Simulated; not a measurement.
# GaW: one candidate of a structure search

Aim: relax a trial structure of GaW and see where it ends.

Program: an electronic-structure code. Level of theory: DFT PBE, scalar-relativistic, plane waves, PAW. These are calculated values, not measurements.

## 1. Starting point

The structure is cubic, space group Fm-3m (No. 225). Conventional cell: a = 5.180 Å, b = 5.180 Å, c = 5.180 Å, α = 90.00°, β = 90.00°, γ = 90.00°. Ga (site symmetry m-3m) has 6 W at 2.59 Å as nearest neighbours. Around W (site symmetry m-3m) lie 6 Ga at 2.59 Å.

Coordinates:

```cif
data_structure
_symmetry_space_group_name_H-M 'P 1'
_symmetry_Int_Tables_number 1
_cell_length_a 3.6626
_cell_length_b 3.6626
_cell_length_c 3.6626
_cell_angle_alpha 60.000
_cell_angle_beta 60.000
_cell_angle_gamma 60.000
_cell_volume 34.74
loop_
_atom_site_label
_atom_site_type_symbol
_atom_site_fract_x
_atom_site_fract_y
_atom_site_fract_z
_atom_site_occupancy
Ga1 Ga 0.00000 0.00000 0.00000 1
W1 W 0.50000 0.50000 0.50000 1
```

The cell is invented: species swapped into a database cell of SnSe (Fm-3m, No. 225), with Ga on the Sn sites and W on the Se sites. The dimensions are guesses.

## 2. Probe: one point on a coarse mesh

Contents of input.yaml:

```yaml
crystal:
  lattice:
    - [0.0, 2.58981848, 2.58981848]
    - [2.58981848, 0.0, 2.58981848]
    - [2.58981848, 2.58981848, 0.0]
  atoms:
    - { symbol: Ga, position: [0.0, 0.0, 0.0] }
    - { symbol: W, position: [0.5, 0.5, 0.5] }
basis:
  ecutwfc: 420
kpoints:
  mp_grid: { grid: [6, 6, 6] }
hamiltonian:
  xc: pbe
scf:
  occupations: { method: gaussian, width: 0.1 }
  lower_state_search: "off"
output:
  forces: true
  stress: true
  eigenvalues: true
```

Started as:

```bash
dft run input.yaml --threads 1 --pin off --max-ram 2560MiB --backend cpu --events-out ev --progress --plain --runs-dir out
```

Standard output (excerpt; [...] marks lines left out):

```text
[...]
SCF converged after 6 iterations
Free energy (F): -14165.964800 eV
[...]
E sigma→0 (E₀):  -14165.956254 eV
Entropy (-TS):   -0.017091 eV (-8.545 meV/atom)
Fermi energy:    15.603384 eV
[...]
--- Forces (eV/Å), atoms counted from 1 ---
  atom   1  Ga    -0.00000000     0.00000000    -0.00000000
  atom   2  W      0.00000000    -0.00000000    -0.00000000
[...]
--- Stress (GPa, compression-positive) ---
       -4.304347       0.000000       0.000000
        0.000000      -4.304347       0.000000
        0.000000       0.000000      -4.304347
  P = ⅓ Tr σ = -4.3043 GPa (-43.043 kbar)
--- Band table (eV; the first three rows and the last of 16) ---
  k-point 0: bands = ["-58.8898", "-23.1009", "-23.1009", "-23.1009", "0.7509", "0.7509", "0.8677", "0.8677", "0.8677", "4.8931", "14.3055", "14.3055", "14.3055", "15.1963", "15.1963", "20.1870", "20.1870", "20.1870"]
[...]
```

Run time: 0.55 s. Hardware: 1 thread of AMD EPYC 9R45 (Zen 5), shared host; peak memory 0.33 GiB.

The probe gives pressure -4.3 GPa, largest force 0.00 eV/Å, gap on this mesh none (metal). A guess like this is first relaxed loosely on the coarse mesh.

## 3. A loose first relaxation

Edit input.yaml of step 2 so:

```diff
@@ -21 +21,6 @@
   eigenvalues: true
+relax:
+  adjacent_minimum: "off"
+  f_tol: 0.04
+  max_steps: 70
+  cell: { stress_tol: 0.4 }
```

Started as:

```bash
dft run input.yaml --threads 1 --pin off --max-ram 2560MiB --backend cpu --events-out ev --progress --plain --runs-dir out
```

Standard output:

```text
Warning: RAYON_NUM_THREADS=1 ignored (pool sized by the plan → 1); use --threads N
Engine: dft, x86_64-unknown-linux-gnu
Pseudopotentials: kind: paw
Pseudopotential: Ga, paw, valence charge 13, recommended cutoff 420 eV (normal), Ga.paw
Pseudopotential: W, paw, valence charge 14, recommended cutoff 420 eV (normal), W.paw
Functional definition: PBE
  parameter kappa = 0.804
  parameter beta = 0.06672455060314922
  exchange = pbe_x(kappa = kappa, mu = beta*pi^2/3)
  correlation = pbe_c(beta = beta)
Crystal: 2 atoms, lattice volume = 34.741 Å³
Basis set: ecut = 420 eV, 645 PW (Γ), exchange–correlation on 50×50×50 points (8 copies of the dense FFT grid, shifted against one another)
Bands: 18, of which v1, the nominal top of the filled ones, is band 14 counted from 1 (13 counted from 0)
Symmetry: 48 space group operations
Space group: Fm-3m (ITA 225), of the structure as read, at distance tolerance 3.3e-5 Å
k-points: 16 of 216
Non-local potential: Ga, projectors of the file, l = 0: 2, l = 1: 2, l = 2: 3, l = 3: 1
Non-local potential: W, projectors of the file, l = 0: 3, l = 1: 2, l = 2: 2, l = 3: 1
PAW form: soft (Blöchl's): semilocal exchange-correlation on the pseudo side does not see the compensation charge
PAW one-centre angular grid: Ga, 590 points (default); XC on 64 Gauss nodes
PAW one-centre angular grid: W, 590 points (default); XC on 64 Gauss nodes
Initial density: superposition of atomic densities (neutral atoms: chi_scale 0, normalization atom), corrected by the library's trained network
Initial wavefunctions: pseudopotential atomic-orbital guess
Functional: x = pbe(κ = 0.804, μ = 0.2195149727645171), c = pbe(β = 0.06672455060314922)
SCF iter   1: F=—  HF=-14165.964976 eV  |F-HF|=—  |Δ(HF+E_count)|=         —  Δρ=3.96e-3  dr2=4.66e-3  ethr=1.77e-3  ⟨swp⟩=5.3  Hψ=1430  notcnv=0
preconditioner: auto → none  [insulator: Δε(μ)=0.132 eV  Ē_g=12.545 eV  σ=0.100 eV  W_gap=0.62  n_scr=14 (ndim 8)  ℏωp=27.5 eV  f_vac=0.000  D(μ)=3.53/eV (n_scr^D=58)  ε∞_Penn≈5.8]
SCF iter   2: F=—  HF=-14165.964811 eV  |F-HF|=—  |Δ(HF+E_count)|=   1.65e-4  Δρ=2.06e-3  dr2=1.07e-3  ethr=1.72e-5  ⟨swp⟩=2.2  Hψ=560  notcnv=0
SCF iter   3: F=—  HF=-14165.964886 eV  |F-HF|=—  |Δ(HF+E_count)|=   7.48e-5  Δρ=7.93e-4  dr2=2.07e-4  ethr=3.96e-6  ⟨swp⟩=2.0  Hψ=375  notcnv=0
SCF iter   4: F=—  HF=-14165.964795 eV  |F-HF|=—  |Δ(HF+E_count)|=   9.03e-5  Δρ=9.62e-5  dr2=1.41e-6  ethr=7.68e-7  ⟨swp⟩=2.0  Hψ=435  notcnv=0
SCF iter   5: F=—  HF=-14165.964799 eV  |F-HF|=—  |Δ(HF+E_count)|=   4.16e-6  Δρ=1.97e-5  dr2=8.79e-8  ethr=5.22e-9  ⟨swp⟩=2.1  Hψ=412  notcnv=0
SCF iter   6: F=-14165.964800 eV  HF=-14165.964800 eV  |F-HF|=2.02e-10  |Δ(HF+E_count)|=   5.37e-8  Δρ=2.13e-6  dr2=1.05e-9  ethr=3.26e-10  ⟨swp⟩=3.6  Hψ=1061  notcnv=0
SCF 1 converged in 6 iterations: F = -14165.964800 eV  dr2 = 1.05e-9
relax step   1: F+E_penalty+E_count = -14165.96479951 eV  Δ(F+E_penalty+E_count) = +0.000e0 eV  max|allowed force component| = 3.724e-29 eV/Å  Δτ_max = 0.0000 Å  P = -4.304 GPa  Ω = 34.741 Å³  (6 SCF iters, dr2 threshold 1.00e-7 eV, accepted)
Crystal: 2 atoms, lattice volume = 33.202 Å³
Initial density: handed on by an earlier stage of this run
Initial wavefunctions: those handed on with the density
iter 1 solved again at ethr=1.92e-6 eV; its pass at ethr=3.10e-3 eV (dr2=5.18e-4 eV) is discarded
SCF iter   1: F=—  HF=-14165.973940 eV  |F-HF|=—  |Δ(HF+E_count)|=         —  Δρ=1.82e-3  dr2=5.30e-4  ethr=1.92e-6  ⟨swp⟩=1.8  Hψ=1697  notcnv=0
preconditioner: auto → none  [insulator: Δε(μ)=0.139 eV  Ē_g=12.756 eV  σ=0.100 eV  W_gap=0.58  n_scr=14 (ndim 8)  ℏωp=28.1 eV  f_vac=0.000  D(μ)=2.94/eV (n_scr^D=26)  ε∞_Penn≈5.8]
SCF iter   2: F=—  HF=-14165.973885 eV  |F-HF|=—  |Δ(HF+E_count)|=   5.52e-5  Δρ=6.41e-4  dr2=5.33e-5  ethr=1.92e-6  ⟨swp⟩=2.2  Hψ=386  notcnv=0
SCF iter   3: F=—  HF=-14165.973903 eV  |F-HF|=—  |Δ(HF+E_count)|=   1.78e-5  Δρ=3.02e-4  dr2=1.50e-5  ethr=1.97e-7  ⟨swp⟩=2.0  Hψ=397  notcnv=0
SCF iter   4: F=—  HF=-14165.973894 eV  |F-HF|=—  |Δ(HF+E_count)|=   9.32e-6  Δρ=5.74e-5  dr2=9.64e-7  ethr=5.56e-8  ⟨swp⟩=2.0  Hψ=430  notcnv=0
iter 5 did not close the SCF: its close was put off for the readings that it lacked (scf_convergence_deferred on its scf_iter line)
SCF iter   5: F=-14165.973894 eV  HF=-14165.973894 eV  |F-HF|=6.01e-9  |Δ(HF+E_count)|=   1.94e-7  Δρ=6.50e-6  dr2=1.25e-8  ethr=3.57e-9  ⟨swp⟩=2.1  Hψ=336  notcnv=0
SCF iter   6: F=-14165.973894 eV  HF=-14165.973894 eV  |F-HF|=2.36e-11  |Δ(HF+E_count)|=  7.33e-10  Δρ=9.77e-7  dr2=1.08e-10  ethr=4.64e-11  ⟨swp⟩=2.2  Hψ=874  notcnv=0
SCF 2 converged in 6 iterations: F = -14165.973894 eV  dr2 = 1.08e-10
relax step   2: F+E_penalty+E_count = -14165.97389386 eV  Δ(F+E_penalty+E_count) = -9.094e-3 eV  max|allowed force component| = 1.522e-29 eV/Å  Δτ_max = 0.0000 Å  P = +2.829 GPa  Ω = 33.202 Å³  energy of the carried Pulay correction = +5.646e-4 eV  (6 SCF iters, dr2 threshold 2.00e-7 eV, accepted)
Crystal: 2 atoms, lattice volume = 33.795 Å³
iter 1 solved again at ethr=3.92e-7 eV; its pass at ethr=3.10e-3 eV (dr2=1.06e-4 eV) is discarded
SCF iter   1: F=—  HF=-14165.978582 eV  |F-HF|=—  |Δ(HF+E_count)|=         —  Δρ=7.43e-4  dr2=9.73e-5  ethr=3.92e-7  ⟨swp⟩=2.1  Hψ=1675  notcnv=0
preconditioner: auto → none  [insulator: Δε(μ)=0.135 eV  Ē_g=12.672 eV  σ=0.100 eV  W_gap=0.59  n_scr=14 (ndim 8)  ℏωp=27.8 eV  f_vac=0.000  D(μ)=3.15/eV (n_scr^D=50)  ε∞_Penn≈5.8]
SCF iter   2: F=—  HF=-14165.978568 eV  |F-HF|=—  |Δ(HF+E_count)|=   1.40e-5  Δρ=2.51e-4  dr2=8.73e-6  ethr=3.60e-7  ⟨swp⟩=2.3  Hψ=402  notcnv=0
SCF iter   3: F=—  HF=-14165.978569 eV  |F-HF|=—  |Δ(HF+E_count)|=   1.83e-6  Δρ=1.22e-4  dr2=2.49e-6  ethr=3.23e-8  ⟨swp⟩=2.0  Hψ=393  notcnv=0
iter 4 did not close the SCF: its close was put off for the readings that it lacked (scf_convergence_deferred on its scf_iter line)
SCF iter   4: F=-14165.978568 eV  HF=-14165.978568 eV  |F-HF|=1.54e-8  |Δ(HF+E_count)|=   1.44e-6  Δρ=2.35e-5  dr2=1.59e-7  ethr=9.23e-9  ⟨swp⟩=2.0  Hψ=430  notcnv=0
iter 5 did not close the SCF: its close was put off for the readings that it lacked (scf_convergence_deferred on its scf_iter line)
SCF iter   5: F=-14165.978568 eV  HF=-14165.978568 eV  |F-HF|=5.42e-10  |Δ(HF+E_count)|=   4.61e-8  Δρ=2.36e-6  dr2=1.60e-9  ethr=5.90e-10  ⟨swp⟩=2.1  Hψ=338  notcnv=0
SCF iter   6: F=-14165.978568 eV  HF=-14165.978568 eV  |F-HF|=1.09e-11  |Δ(HF+E_count)|=  4.47e-10  Δρ=4.03e-7  dr2=2.13e-11  ethr=5.93e-12  ⟨swp⟩=1.7  Hψ=738  notcnv=0
SCF 3 converged in 6 iterations: F = -14165.978568 eV  dr2 = 2.13e-11
relax step   3: F+E_penalty+E_count = -14165.97856810 eV  Δ(F+E_penalty+E_count) = -4.674e-3 eV  max|allowed force component| = 2.235e-29 eV/Å  Δτ_max = 0.0000 Å  P = -0.139 GPa  Ω = 33.795 Å³  energy of the carried Pulay correction = +3.438e-4 eV  (6 SCF iters, dr2 threshold 2.00e-7 eV, accepted)
Initial wavefunctions: pseudopotential atomic-orbital guess (no wavefunctions were taken with the density)
iter 1 solved again at ethr=3.24e-9 eV; its pass at ethr=3.10e-3 eV (dr2=8.74e-7 eV) is discarded
SCF iter   1: F=—  HF=-14165.978208 eV  |F-HF|=—  |Δ(HF+E_count)|=         —  Δρ=5.83e-5  dr2=2.20e-7  ethr=3.24e-9  ⟨swp⟩=3.5  Hψ=2312  notcnv=0
preconditioner: auto → none  [insulator: Δε(μ)=0.135 eV  Ē_g=12.662 eV  σ=0.100 eV  W_gap=0.59  n_scr=14 (ndim 8)  ℏωp=27.8 eV  f_vac=0.000  D(μ)=3.14/eV (n_scr^D=50)  ε∞_Penn≈5.8]
SCF iter   2: F=—  HF=-14165.978207 eV  |F-HF|=—  |Δ(HF+E_count)|=   8.58e-7  Δρ=3.66e-5  dr2=1.36e-7  ethr=8.16e-10  ⟨swp⟩=2.3  Hψ=440  notcnv=0
SCF iter   3: F=—  HF=-14165.978208 eV  |F-HF|=—  |Δ(HF+E_count)|=   5.03e-8  Δρ=8.53e-6  dr2=1.22e-8  ethr=5.03e-10  ⟨swp⟩=2.0  Hψ=421  notcnv=0
iter 4 did not close the SCF: its close was put off for the readings that it lacked (scf_convergence_deferred on its scf_iter line)
SCF iter   4: F=-14165.978208 eV  HF=-14165.978208 eV  |F-HF|=1.26e-10  |Δ(HF+E_count)|=   1.52e-8  Δρ=1.53e-6  dr2=2.71e-10  ethr=4.51e-11  ⟨swp⟩=2.0  Hψ=439  notcnv=0
iter 5 did not close the SCF: its close was put off for the readings that it lacked (scf_convergence_deferred on its scf_iter line)
SCF iter   5: F=-14165.978208 eV  HF=-14165.978208 eV  |F-HF|=0.00e0  |Δ(HF+E_count)|=  1.33e-10  Δρ=2.02e-7  dr2=4.77e-12  ethr=1.00e-12  ⟨swp⟩=2.8  Hψ=480  notcnv=0
SCF iter   6: F=-14165.978208 eV  HF=-14165.978208 eV  |F-HF|=0.00e0  |Δ(HF+E_count)|=  3.64e-12  Δρ=3.49e-8  dr2=3.83e-13  ethr=1.00e-12  ⟨swp⟩=2.0  Hψ=749  notcnv=0
SCF 4 converged in 6 iterations: F = -14165.978208 eV  dr2 = 3.83e-13
relax step   4: F+E_penalty+E_count = -14165.97820752 eV  Δ(F+E_penalty+E_count) = +3.606e-4 eV  max|allowed force component| = 2.012e-29 eV/Å  Δτ_max = 0.0000 Å  P = -0.139 GPa  Ω = 33.795 Å³  stress off target by 1.39e-1 GPa  SCF on the basis re-selected at this cell (its energy is not comparable with the rows above)  (6 SCF iters)
basis re-selected at this cell: Δ(F+E_penalty+E_count) = +3.606e-4 eV, ΔP = -0.000 GPa vs the last step (what re-selecting the basis moved, of the pressure what is left beyond the Pulay correction that the steps carried, after the strain that the cell walked since its last selection, with what the two solves' SCF thresholds leave and, on support functions, any second-order correction that the steps lacked; it is no measure of the basis error at this ecutwfc). This SCF's stress stands 1.39e-1 GPa from its target on what of the cell is left free (relax.cell.stress_tol is 4.00e-1 GPa) and its largest allowed force component is 2.01e-29 eV/Å (relax.f_tol is 4.00e-2 eV/Å): within both
SCF converged after 6 iterations
Free energy (F): -14165.978208 eV
Harris-Foulkes:  -14165.978208 eV  (|F-HF|=0.00e0)
Internal energy: -14165.962511 eV  (E = F + TS)
E sigma→0 (E₀):  -14165.970359 eV
Entropy (-TS):   -0.015696 eV (-7.848 meV/atom)
Fermi energy:    16.147320 eV
--- Per-component energies (eV) ---
  E_band       = -127.845142
  E_kinetic    = 566.268712
  E_local      = -2445.059219  (includes V_loc(G=0)·N_el)
  E_nonlocal   = 424.009195
  E_hartree    = 1076.732618
  E_xc         = -336.085890
  E_vxc        = -296.829438  (∫ρ·V_xc dr)
  E_paw        = -10547.704863  (= ΣΔE_a)
  E_vpaw       = -529.699467  (= ΣTr[D̂ρ^β])
  E_aug_tail   = -0.000154  (compensation charges beyond the density's cutoff)
  E_ewald      = -2904.122910
  E_smearing   = -0.015696  (= −TS)
  E_closure    = 0.000000  (closes the sum)
  Σ components = -14165.978208   (vs F -14165.978208, Δ=0.00e0)
--- Forces (eV/Å), atoms counted from 1 ---
  atom   1  Ga    -0.00000000    -0.00000000     0.00000000
  atom   2  W      0.00000000    -0.00000000     0.00000000
  max |Σ_I F_I| component: 3.97e-29 eV/Å
--- Stress (GPa, compression-positive) ---
       -0.138859      -0.000000      -0.000000
       -0.000000      -0.138859      -0.000000
       -0.000000      -0.000000      -0.138859
  P = ⅓ Tr σ = -0.1389 GPa (-1.389 kbar)
--- Band table (eV; the first three rows and the last of 16) ---
  k-point 0: bands = ["-58.3218", "-22.5425", "-22.5425", "-22.5425", "1.2196", "1.2196", "1.3444", "1.3444", "1.3444", "5.2317", "14.7939", "14.7939", "14.7939", "15.7406", "15.7406", "20.8148", "20.8148", "20.8148"]
  k-point 1: bands = ["-58.3210", "-22.5684", "-22.5469", "-22.5469", "1.2497", "1.2497", "1.3519", "1.3623", "1.3623", "5.8102", "14.0679", "14.5904", "14.5904", "15.4420", "15.4420", "19.5105", "22.2299", "22.2299"]
  k-point 2: bands = ["-58.3193", "-22.6197", "-22.5558", "-22.5558", "1.3089", "1.3089", "1.3682", "1.4007", "1.4007", "7.4343", "12.1954", "13.5518", "13.5518", "16.1852", "16.1852", "18.0723", "23.3560", "24.5411"]
  k-point 15: bands = ["-58.3174", "-22.6214", "-22.5942", "-22.5834", "1.2454", "1.3097", "1.3344", "1.4175", "1.4519", "8.8900", "12.7623", "12.8680", "13.6809", "17.3534", "17.5713", "17.6841", "17.7006", "20.0732"]
--- Relaxed structure (3 steps of the walk, 3 accepted, 1 SCFs on fresh bases) ---
  F+E_penalty+E_count = -14165.97820752 eV   max|allowed force component| = 2.012e-29 eV/Å   (the final SCF, on the basis selected at the relaxed cell)
  cell:  # Å, volume = 33.7954 Å³
    - [-2.165533113980625e-34, 2.5661142763686398, 2.5661142763686398]
    - [2.5661142763686398, -1.1974124277304636e-33, 2.5661142763686398]
    - [2.5661142763686398, 2.5661142763686398, -2.4203017156254057e-34]
  atoms:
    - { symbol: Ga, position: [5.035160095535857e-36, -5.4224801028825955e-36, -5.422480102885942e-36] }
    - { symbol: W, position: [0.5, 0.5, 0.5] }
```

Run time: 2 s. Hardware: 1 thread of AMD EPYC 9R45 (Zen 5), shared host; peak memory 0.34 GiB.

Relaxation path:

| step | energy from step 1 (eV/cell) | largest force component (eV/Å) | pressure (GPa) | volume (Å³) |
| --- | --- | --- | --- | --- |
| 1 | 0.0000 | 0.0000 | -4.30 | 34.74 |
| 2 | -0.0091 | 0.0000 | 2.83 | 33.20 |
| 3 | -0.0138 | 0.0000 | -0.14 | 33.80 |
| 4 | -0.0134 | 0.0000 | -0.14 | 33.80 |

Step 1 is the start. Step 4 repeats the geometry before it on a plane-wave basis chosen anew for that cell, so its energy need not be comparable with the rows above.

Lengths and angles in the start's conventional setting:

|  | before | after | change |
| --- | --- | --- | --- |
| a (Å) | 5.180 | 5.132 | -0.9 % |
| b (Å) | 5.180 | 5.132 | -0.9 % |
| c (Å) | 5.180 | 5.132 | -0.9 % |
| volume (Å³/atom) | 17.37 | 16.90 | -2.7 % |
| shortest distance (Å) | 2.590 | 2.566 | -0.9 % |
| space group (0.01 Å) | Fm-3m | Fm-3m | same |

The run keeps the 48 symmetry operations of the start, so it could not have lowered the symmetry.

[end of part 1 of 2]
